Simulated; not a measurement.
# Mg5NiTe6: what a guessed cell relaxes into, part 3 of 3

Aim: relax a trial structure of Mg5NiTe6 and see where it ends.

DFT PBE, scalar-relativistic, plane waves, PAW.

### 4 Final relaxation

The end of the coarse run is made exact in the group found at a tolerance of 0.06 Å and reduced to its primitive cell.

Contents of input.yaml:

```yaml
crystal:
  lattice:
    - [4.2101413482, 0.0, 0.0]
    - [-2.1050706741, 3.6460893611, 0.0]
    - [0.0, 0.0, 19.9239931871]
  atoms:
    - { symbol: Mg, position: [0.0, 0.0, 0.673238128] }
    - { symbol: Mg, position: [0.0, 0.0, 0.326761872] }
    - { symbol: Mg, position: [0.0, 0.0, 0.8463026062] }
    - { symbol: Mg, position: [0.0, 0.0, 0.1536973938] }
    - { symbol: Mg, position: [0.0, 0.0, 0.5] }
    - { symbol: Ni, position: [0.0, 0.0, 0.0], spin: 1.15 }
    - { symbol: Te, position: [0.3333333333, 0.6666666667, 0.7596077969] }
    - { symbol: Te, position: [0.3333333333, 0.6666666667, 0.4134589671] }
    - { symbol: Te, position: [0.6666666667, 0.3333333333, 0.2403922031] }
    - { symbol: Te, position: [0.6666666667, 0.3333333333, 0.5865410329] }
    - { symbol: Te, position: [0.3333333333, 0.6666666667, 0.0681681676], spin: 0.2 }
    - { symbol: Te, position: [0.6666666667, 0.3333333333, 0.9318318324], spin: 0.2 }
basis:
  ecutwfc: 420
kpoints:
  mp_grid: { grid: [12, 12, 2] }
hamiltonian:
  xc: pbe
scf:
  occupations: { method: gaussian, width: 0.01 }
output:
  forces: true
  stress: true
  eigenvalues: true
  populations: true
magnetization:
  spin_polarized: true
relax:
  adjacent_minimum: "off"
  f_tol: 0.01
  max_steps: 80
  cell: { stress_tol: 0.05 }
```

The run is started by

```bash
$ dft run input.yaml --threads 1 --pin off --max-ram 2560MiB --backend cpu --events-out ev --progress --plain --runs-dir out
```

The log of the run:

```text
Warning: RAYON_NUM_THREADS=1 ignored (pool sized by the plan → 1); use --threads N
Engine: dft, x86_64-unknown-linux-gnu
Pseudopotentials: kind: paw
Pseudopotential: Mg, paw, valence charge 10, recommended cutoff 420 eV (normal), Mg.paw
Pseudopotential: Ni, paw, valence charge 18, recommended cutoff 420 eV (normal), Ni.paw
Pseudopotential: Te, paw, valence charge 16, recommended cutoff 420 eV (normal), Te.paw
Functional definition: PBE
  parameter kappa = 0.804
  parameter beta = 0.06672455060314922
  exchange = pbe_x(kappa = kappa, mu = beta*pi^2/3)
  correlation = pbe_c(beta = beta)
Crystal: 12 atoms, lattice volume = 305.844 Å³
Basis set: ecut = 420 eV, 5881 PW (Γ), exchange–correlation on 60×60×270 points (8 copies of the dense FFT grid, shifted against one another)
Bands: 100, of which v1, the nominal top of the filled ones, is band 82 counted from 1 (81 counted from 0)
Symmetry: 12 space group operations
Space group: P-3m1 (ITA 164), of the structure as read, at distance tolerance 6.7e-5 Å
Magnetic group: BNS 164.85 (UNI 1315), of the structure as read, at distance tolerance 6.7e-5 Å
k-points: 38 of 288
Non-local potential: Mg, projectors of the file, l = 0: 3, l = 1: 2, l = 2: 1
Non-local potential: Ni, projectors of the file, l = 0: 3, l = 1: 2, l = 2: 3, l = 3: 1
Non-local potential: Te, projectors of the file, l = 0: 2, l = 1: 2, l = 2: 2, l = 3: 2
PAW form: soft (Blöchl's): semilocal exchange-correlation on the pseudo side does not see the compensation charge
PAW one-centre angular grid: Mg, 110 points (default); XC on 64 Gauss nodes
PAW one-centre angular grid: Ni, 590 points (default); XC on 64 Gauss nodes
PAW one-centre angular grid: Te, 590 points (default); XC on 64 Gauss nodes
Initial density: superposition of atomic densities (chi_scale 0.1, normalization cell, long waves 59 % of neutral atoms (reshape's long-wave potential 1.59 eV rms, cloud 2.79 Å wide))
Starting moments: Σ|m| = 1.55 μB on 3 of 12 sites
Initial wavefunctions: pseudopotential atomic-orbital guess
Functional: x = pbe(κ = 0.804, μ = 0.2195149727645171), c = pbe(β = 0.06672455060314922)
SCF iter   1: F=—  HF=-57346.011385 eV  |F-HF|=—  |Δ(HF+E_count)|=         —  Δρ=2.06e-2 (↑1.25e-2 ↓2.06e-2)  dr2=1.16e1  dr2_m=1.30e-1  M=1.595 μB ∫|m|=1.617 μB  β_m=0.30  ethr=3.10e-3  ⟨swp⟩=6.9  Hψ=28867  notcnv=0  defer=291
Mixer restart at iter 1: flushing history
preconditioner: auto → Kerker (q_TF=auto, 2.459 Å⁻¹)  [metal: Δε(μ)=0.007 eV  Ē_g=8.066 eV  σ=0.010 eV  W_gap=0.37  n_scr=80 (ndim 8)  ℏωp=15.9 eV  f_vac=0.000  D(μ)=6.10/eV (n_scr^D=42)]
spin=Collinear: Kerker preconditioning applied to the charge; magnetization (m = ρ↑ − ρ↓) channel mixes plain (no charge-response kernel on spin).
SCF iter   2: F=—  HF=-57345.603696 eV  |F-HF|=—  |Δ(HF+E_count)|=   4.08e-1  Δρ=1.27e-2 (↑1.07e-2 ↓1.27e-2)  dr2=5.92e0  dr2_m=7.04e-2  M=1.742 μB ∫|m|=1.763 μB  β_m=0.40  ethr=3.10e-3  ⟨swp⟩=2.0  Hψ=10006  notcnv=0  defer=664
SCF iter   3: F=—  HF=-57346.278397 eV  |F-HF|=—  |Δ(HF+E_count)|=   6.75e-1  Δρ=7.90e-3 (↑5.47e-3 ↓7.90e-3)  dr2=3.50e0  dr2_m=1.84e-2  M=1.773 μB ∫|m|=1.821 μB  β_m=0.31  ethr=3.10e-3  ⟨swp⟩=2.1  Hψ=9337  notcnv=0  defer=831
SCF iter   4: F=—  HF=-57346.390094 eV  |F-HF|=—  |Δ(HF+E_count)|=   1.12e-1  Δρ=5.05e-3 (↑2.63e-3 ↓5.05e-3)  dr2=9.64e-1  dr2_m=9.52e-3  M=1.915 μB ∫|m|=1.977 μB  β_m=0.61  ethr=2.14e-3  ⟨swp⟩=1.9  Hψ=8737  notcnv=0  defer=885
SCF iter   5: F=—  HF=-57346.344737 eV  |F-HF|=—  |Δ(HF+E_count)|=   4.54e-2  Δρ=3.62e-3 (↑1.47e-3 ↓3.62e-3)  dr2=3.54e-1  dr2_m=5.25e-3  M=2.000 μB ∫|m|=2.081 μB  β_m=0.58  ethr=5.88e-4  ⟨swp⟩=2.4  Hψ=9387  notcnv=0  defer=903
SCF iter   6: F=—  HF=-57346.324058 eV  |F-HF|=—  |Δ(HF+E_count)|=   2.07e-2  Δρ=4.07e-3 (↑1.99e-3 ↓4.07e-3)  dr2=2.98e-1  dr2_m=3.73e-3  M=2.000 μB ∫|m|=2.092 μB  β_m=0.79  ethr=2.16e-4  ⟨swp⟩=2.1  Hψ=8825  notcnv=0  defer=892
SCF iter   7: F=—  HF=-57346.339093 eV  |F-HF|=—  |Δ(HF+E_count)|=         —  Δρ=2.97e-3 (↑2.00e-3 ↓2.97e-3)  dr2=2.13e-1  dr2_m=8.97e-4  M=2.000 μB ∫|m|=2.097 μB  β_m=0.79  ethr=1.82e-4  ⟨swp⟩=2.0  Hψ=8109  notcnv=0  defer=896
SCF iter   8: F=—  HF=-57346.334066 eV  |F-HF|=—  |Δ(HF+E_count)|=   5.03e-3  Δρ=1.67e-3 (↑1.67e-3 ↓1.27e-3)  dr2=1.26e-1  dr2_m=3.21e-4  M=2.000 μB ∫|m|=2.097 μB  β_m=0.58  ethr=1.30e-4  ⟨swp⟩=1.9  Hψ=8430  notcnv=0  defer=894
SCF iter   9: F=—  HF=-57346.324936 eV  |F-HF|=—  |Δ(HF+E_count)|=   9.13e-3  Δρ=1.15e-3 (↑1.15e-3 ↓6.08e-4)  dr2=3.28e-2  dr2_m=1.05e-3  M=2.000 μB ∫|m|=2.096 μB  β_m=0.33  ethr=7.67e-5  ⟨swp⟩=2.1  Hψ=8423  notcnv=0  defer=885
SCF iter  10: F=—  HF=-57346.322655 eV  |F-HF|=—  |Δ(HF+E_count)|=   2.28e-3  Δρ=6.81e-4 (↑6.81e-4 ↓6.23e-4)  dr2=7.09e-3  dr2_m=6.45e-4  M=2.000 μB ∫|m|=2.095 μB  β_m=0.83  ethr=2.00e-5  ⟨swp⟩=2.2  Hψ=8633  notcnv=0  defer=884
SCF iter  11: F=—  HF=-57346.321766 eV  |F-HF|=—  |Δ(HF+E_count)|=   8.89e-4  Δρ=1.55e-4 (↑1.55e-4 ↓1.19e-4)  dr2=7.73e-4  dr2_m=2.27e-5  M=2.000 μB ∫|m|=2.091 μB  β_m=0.92  ethr=4.32e-6  ⟨swp⟩=2.1  Hψ=13001  notcnv=0  defer=881
SCF iter  12: F=—  HF=-57346.321772 eV  |F-HF|=—  |Δ(HF+E_count)|=   6.29e-6  Δρ=1.51e-4 (↑8.25e-5 ↓1.51e-4)  dr2=3.75e-4  dr2_m=4.26e-6  M=2.000 μB ∫|m|=2.092 μB  β_m=0.89  ethr=4.71e-7  ⟨swp⟩=2.0  Hψ=9182  notcnv=0  defer=881
SCF iter  13: F=—  HF=-57346.321748 eV  |F-HF|=—  |Δ(HF+E_count)|=   2.35e-5  Δρ=1.52e-4 (↑7.07e-5 ↓1.52e-4)  dr2=2.57e-4  dr2_m=5.74e-6  M=2.000 μB ∫|m|=2.091 μB  β_m=0.83  ethr=2.29e-7  ⟨swp⟩=2.0  Hψ=13994  notcnv=0  defer=881
SCF iter  14: F=—  HF=-57346.321724 eV  |F-HF|=—  |Δ(HF+E_count)|=   2.45e-5  Δρ=6.81e-5 (↑4.03e-5 ↓6.81e-5)  dr2=7.40e-5  dr2_m=7.22e-7  M=2.000 μB ∫|m|=2.092 μB  β_m=0.77  ethr=1.57e-7  ⟨swp⟩=2.0  Hψ=13458  notcnv=0  defer=881
SCF iter  15: F=—  HF=-57346.321723 eV  |F-HF|=—  |Δ(HF+E_count)|=   5.48e-7  Δρ=4.01e-5 (↑1.07e-5 ↓4.01e-5)  dr2=2.46e-5  dr2_m=9.64e-7  M=2.000 μB ∫|m|=2.091 μB  β_m=0.79  ethr=4.51e-8  ⟨swp⟩=2.0  Hψ=8695  notcnv=0  defer=881
SCF iter  16: F=—  HF=-57346.321721 eV  |F-HF|=—  |Δ(HF+E_count)|=   2.51e-6  Δρ=3.07e-5 (↑1.58e-5 ↓3.07e-5)  dr2=9.62e-6  dr2_m=1.77e-7  M=2.000 μB ∫|m|=2.091 μB  β_m=0.74  ethr=1.50e-8  ⟨swp⟩=1.8  Hψ=7860  notcnv=0  defer=881
SCF iter  17: F=—  HF=-57346.321719 eV  |F-HF|=—  |Δ(HF+E_count)|=   1.79e-6  Δρ=1.06e-5 (↑2.62e-6 ↓1.06e-5)  dr2=4.46e-7  dr2_m=1.01e-7  M=2.000 μB ∫|m|=2.092 μB  β_m=0.87  ethr=5.87e-9  ⟨swp⟩=2.0  Hψ=8633  notcnv=0  defer=881
SCF iter  18: F=—  HF=-57346.321719 eV  |F-HF|=—  |Δ(HF+E_count)|=   1.61e-7  Δρ=5.45e-6 (↑2.58e-6 ↓5.45e-6)  dr2=2.08e-7  dr2_m=7.14e-9  M=2.000 μB ∫|m|=2.092 μB  β_m=0.83  ethr=2.72e-10  ⟨swp⟩=2.0  Hψ=9260  notcnv=0  defer=881
SCF iter  19: F=—  HF=-57346.321719 eV  |F-HF|=—  |Δ(HF+E_count)|=   1.60e-8  Δρ=2.45e-6 (↑4.39e-7 ↓2.45e-6)  dr2=2.76e-8  dr2_m=3.44e-9  M=2.000 μB ∫|m|=2.092 μB  β_m=0.91  ethr=1.27e-10  ⟨swp⟩=2.0  Hψ=13364  notcnv=0  defer=881
SCF iter  20: F=-57346.321719 eV  HF=-57346.321719 eV  |F-HF|=4.16e-8  |Δ(HF+E_count)|=   8.13e-9  Δρ=3.25e-6 (↑4.95e-7 ↓3.25e-6)  dr2=4.70e-8  dr2_m=5.51e-9  M=2.000 μB ∫|m|=2.092 μB  ethr=1.68e-11  ⟨swp⟩=11.6  Hψ=35997  notcnv=0
SCF 1 converged in 20 iterations: F = -57346.321719 eV  dr2 = 4.70e-8
relax step   1: F+E_penalty+E_count = -57346.32171913 eV  Δ(F+E_penalty+E_count) = +0.000e0 eV  max|allowed force component| = 3.193e-2 eV/Å  Δτ_max = 0.0000 Å  P = +0.018 GPa  Ω = 305.844 Å³  (20 SCF iters, dr2 threshold 1.00e-7 eV, accepted)
[... 20 lines left out ...]
relax step   2: F+E_penalty+E_count = -57346.32219374 eV  Δ(F+E_penalty+E_count) = -4.746e-4 eV  max|allowed force component| = 1.112e-2 eV/Å  Δτ_max = 0.0061 Å  P = -0.000 GPa  Ω = 305.956 Å³  energy of the carried Pulay correction = -1.321e-5 eV  (9 SCF iters, dr2 threshold 6.37e-8 eV, accepted)
[... 13 lines left out ...]
relax step   3: F+E_penalty+E_count = -57346.32222673 eV  Δ(F+E_penalty+E_count) = -3.300e-5 eV  max|allowed force component| = 6.526e-3 eV/Å  Δτ_max = 0.0036 Å  P = -0.002 GPa  Ω = 305.946 Å³  energy of the carried Pulay correction = -1.200e-5 eV  (8 SCF iters, dr2 threshold 7.73e-9 eV, accepted)
[... 11 lines left out ...]
relax step   4: F+E_penalty+E_count = -57346.32223137 eV  Δ(F+E_penalty+E_count) = -4.639e-6 eV  max|allowed force component| = 6.517e-3 eV/Å  Δτ_max = 0.0000 Å  P = -0.002 GPa  Ω = 305.946 Å³  stress off target by 5.11e-3 GPa  SCF on the basis re-selected at this cell (its energy is not comparable with the rows above)  (6 SCF iters)
basis re-selected at this cell: Δ(F+E_penalty+E_count) = -4.639e-6 eV, ΔP = +0.000 GPa vs the last step (what re-selecting the basis moved, of the pressure what is left beyond the Pulay correction that the steps carried, after the strain that the cell walked since its last selection, with what the two solves' SCF thresholds leave and, on support functions, any second-order correction that the steps lacked; it is no measure of the basis error at this ecutwfc). This SCF's stress stands 5.11e-3 GPa from its target on what of the cell is left free (relax.cell.stress_tol is 5.00e-2 GPa) and its largest allowed force component is 6.52e-3 eV/Å (relax.f_tol is 1.00e-2 eV/Å): within both
SCF converged after 6 iterations
Magnetization: 2.0000 μB (83.0000 up, 81.0000 down)
Absolute magnetization: 2.0934 μB (∫|ρ↑−ρ↓|, with the PAW one-centre terms)
Spin contamination: 0.0068 ħ² per cell (⟨S²⟩ above its minimum at these occupations)
Per-site moments (μB) at R_I (Å): [(0.00790471521284309, 1.2292736243967164), (0.007904715212843742, 1.2292736243967177), (0.036373704496515724, 1.2266786579891893), (0.03637370449651615, 1.2266786579891884), (0.0027953138840961967, 1.2292316355578934), (1.0655247619941086, 1.1484602892021387), (0.02854690257678158, 1.2284916591036608), (0.007119327921911572, 1.2292316355578934), (0.028546902576781327, 1.2284916591036612), (0.007119327921911241, 1.2292316355578943), (0.19040450974814407, 1.1484602892021394), (0.19040450974814385, 1.1484602892021387)]
Free energy (F): -57346.322231 eV
Harris-Foulkes:  -57346.322231 eV  (|F-HF|=2.91e-11)
Internal energy: -57346.322231 eV  (E = F + TS)
E sigma→0 (E₀):  -57346.322231 eV
Fermi energy:    8.757980 eV
--- Per-component energies (eV) ---
  E_band       = -3659.538258
  E_kinetic    = 1746.862708
  E_local      = -22557.160956  (includes V_loc(G=0)·N_el)
  E_nonlocal   = -739.025150
  E_hartree    = 10890.056100
  E_xc         = -975.812176
  E_vxc        = -922.033371  (∫ρ·V_xc dr)
  E_paw        = -31078.432475  (= ΣΔE_a)
  E_vpaw       = -2968.293841  (= ΣTr[D̂ρ^β])
  E_aug_tail   = -0.000671  (compensation charges beyond the density's cutoff)
  E_ewald      = -14632.809612
  E_smearing   = -0.000000  (= −TS)
  E_closure    = -0.000000  (closes the sum)
  Σ components = -57346.322231   (vs F -57346.322231, Δ=0.00e0)
--- Forces (eV/Å), atoms counted from 1 ---
  atom   1  Mg     0.00000000    -0.00000000     0.00014604
  atom   2  Mg     0.00000000     0.00000000    -0.00014604
  atom   3  Mg     0.00000000     0.00000000     0.00203411
  atom   4  Mg     0.00000000    -0.00000000    -0.00203411
  atom   5  Mg     0.00000000     0.00000000     0.00000000
  atom   6  Ni    -0.00000000     0.00000000     0.00000000
  atom   7  Te    -0.00000000     0.00000000    -0.00020941
  atom   8  Te    -0.00000000     0.00000000     0.00138046
  atom   9  Te    -0.00000000    -0.00000000     0.00020941
  atom  10  Te    -0.00000000    -0.00000000    -0.00138046
  atom  11  Te     0.00000000     0.00000000    -0.00651720
  atom  12  Te     0.00000000    -0.00000000     0.00651720
  max |Σ_I F_I| component: 9.40e-19 eV/Å
--- Stress (GPa, compression-positive) ---
       -0.000325      -0.000000      -0.000000
       -0.000000      -0.000325      -0.000000
       -0.000000      -0.000000      -0.005108
  P = ⅓ Tr σ = -0.0019 GPa (-0.019 kbar)
--- Band table (eV; the first three rows and the last of 76) ---
  k-point 0 ↑: bands = ["-95.2214", "-67.9185", "-67.9066", "-67.9066", "-67.8055", "-67.8055", "-55.6315", "-55.6315", "-55.5885", "-34.6732", "-34.6732", "-34.6693", "-34.6613", "-34.6613", "-34.6613", "-34.6613", "-34.6570", "-34.6566", "-34.5629", "-34.5629", "-34.5629", "-34.5629", "-34.5521", "-34.5521", "-27.8958", "-27.8958", "-27.8947", "-27.8947", "-27.8803", "-27.8803", "-27.8750", "-27.8750", "-27.8677", "-27.8665", "-27.6254", "-27.6254", "-27.6254", "-27.6254", "-27.6212", "-27.6212", "-27.6182", "-27.6182", "-27.6174", "-27.6174", "-27.6134", "-27.6134", "-27.6134", "-27.6134", "-27.6123", "-27.6120", "-27.6106", "-27.6106", "-27.6105", "-27.6105", "-3.7044", "-3.1743", "-3.0600", "-2.5889", "-2.4783", "-2.1117", "3.2332", "4.1480", "4.3028", "5.1484", "5.1484", "6.1618", "6.4951", "6.4951", "6.5913", "6.9703", "7.6741", "7.6741", "7.7115", "7.7115", "7.8814", "7.8814", "7.9016", "7.9016", "8.0268", "8.0268", "8.4490", "8.6750", "8.6750", "10.1822", "11.0198", "11.1027", "11.1987", "11.3642", "11.3749", "13.1750", "13.1750", "13.2709", "13.2709", "13.4915", "13.4915", "13.5132", "13.5796", "13.5796", "13.6231", "13.6231"]
[... 3 lines left out ...]
--- Relaxed structure (3 steps of the walk, 3 accepted, 1 SCFs on fresh bases) ---
  F+E_penalty+E_count = -57346.32223137 eV   max|allowed force component| = 6.517e-3 eV/Å   (the final SCF, on the basis selected at the relaxed cell)
  cell:  # Å, volume = 305.9460 Å³
    - [4.206552805361788, 1.2837065664960283e-33, 1.925559849744043e-33]
    - [-2.103276402680894, 3.642981591804006, 1.6026446411136267e-19]
    - [1.5187471612985598e-32, 8.75762433354423e-19, 19.96464003957801]
  atoms:
    - { symbol: Mg, position: [-2.4812984489266143e-20, -4.9625968978532287e-20, 0.6729927300397496] }
    - { symbol: Mg, position: [2.481298448926615e-20, 4.9625968978532335e-20, 0.3270072699602504] }
    - { symbol: Mg, position: [-4.4842682784688954e-20, -8.968536556937764e-20, 0.8458591165064372] }
    - { symbol: Mg, position: [4.484268278468883e-20, 8.968536556937757e-20, 0.15414088349356267] }
    - { symbol: Mg, position: [3.611118645726067e-35, 4.81482486096809e-35, 0.5] }
    - { symbol: Ni, position: [4.824903860693505e-35, 1.8707720000441377e-35, 9.069485237422875e-21] }
    - { symbol: Te, position: [0.3333333333333333, 0.6666666666666667, 0.7595223050622087] }
    - { symbol: Te, position: [0.3333333333333333, 0.6666666666666667, 0.4135080342062319] }
    - { symbol: Te, position: [0.6666666666666667, 0.3333333333333333, 0.24047769493779128] }
    - { symbol: Te, position: [0.6666666666666667, 0.3333333333333333, 0.5864919657937683] }
    - { symbol: Te, position: [0.3333333333333333, 0.6666666666666667, 0.06818499922388492] }
    - { symbol: Te, position: [0.6666666666666667, 0.3333333333333333, 0.9318150007761152] }
--- Löwdin populations: 12 sites ---
  site symbol       q [e]    m [muB]
     0     Mg      8.6590     0.0068
     1     Mg      8.6590     0.0068
     2     Mg      8.6677     0.0210
     3     Mg      8.6677     0.0210
     4     Mg      8.6561     0.0023
     5     Ni     17.4683     1.0068
     6     Te     17.1332     0.0405
     7     Te     17.1502     0.0097
     8     Te     17.1332     0.0405
     9     Te     17.1502     0.0097
    10     Te     16.7097     0.3961
    11     Te     16.7097     0.3961
  spilling = 0.007536 (of n_electrons = 164.000000)
```

It took 24 min on 1 thread of Intel Xeon at 2.50GHz (Skylake/Cascade Lake), shared host; peak memory 1.7 GiB.

Step by step:

```csv
step,energy from step 1 (eV/cell),largest force component (eV/Å),pressure (GPa),volume (Å³)
1,0.0000,0.0319,0.02,305.84
2,-0.0005,0.0111,0.00,305.96
3,-0.0005,0.0065,0.00,305.95
4,-0.0005,0.0065,0.00,305.95
```

Step 1 is the start. Step 4 repeats the geometry before it on a plane-wave basis chosen anew for that cell, so its energy need not be comparable with the rows above.

|  | before | after | change |
| --- | --- | --- | --- |
| a (Å) | 4.210 | 4.207 | -0.1 % |
| b (Å) | 4.210 | 4.207 | -0.1 % |
| c (Å) | 19.924 | 19.965 | +0.2 % |
| volume (Å³/atom) | 25.49 | 25.50 | 0.0 % |
| shortest distance (Å) | 2.784 | 2.784 | 0.0 % |
| space group (0.01 Å) | P-3m1 | P-3m1 | same |

The run keeps the 12 symmetry operations of the start, so it could not have lowered the symmetry.

By site:

| atom | moment in the atom's sphere (μB) | Löwdin electrons |
| --- | --- | --- |
| Mg1 | 0.01 | 8.66 |
| Mg2 | 0.01 | 8.66 |
| Mg3 | 0.04 | 8.67 |
| Mg4 | 0.04 | 8.67 |
| Mg5 | 0.00 | 8.66 |
| Ni6 | 1.07 | 17.47 |
| Te7 | 0.03 | 17.13 |
| Te8 | 0.01 | 17.15 |
| Te9 | 0.03 | 17.13 |
| Te10 | 0.01 | 17.15 |
| Te11 | 0.19 | 16.71 |
| Te12 | 0.19 | 16.71 |

The Löwdin counts miss 1.24 of the 164 electrons, which the atomic orbitals do not span, so they are no charges.

### 5 Results

What follows sums up all 3 parts. Changes of volume or cell count from the first structure of part 1.

| quantity | value |
| --- | --- |
| symmetry at the end (tolerance 0.02 Å) | space group P-3m1 (No. 164) |
| conventional cell | a = 4.207 Å, b = 4.207 Å, c = 19.965 Å, α = 90.00°, β = 90.00°, γ = 120.00° |
| volume | 25.50 Å³/atom |
| energy over the elements | -0.65 eV/atom |
| gap on the mesh | 0.15 eV |
| total moment | 2.00 μB/cell |

**Reading.** The space group P-3m1 (No. 164) is kept, and the volume per atom grows by 1.2 % from the first guess. A negative formation energy is needed for stability but isn't enough; other structures and compounds were not set against it here. No finished test with a distortion of lower symmetry is shown, so the end may be a saddle point. These runs have no spin-orbit coupling; with Te it would split and shift bands. Other magnetic orders were not searched.
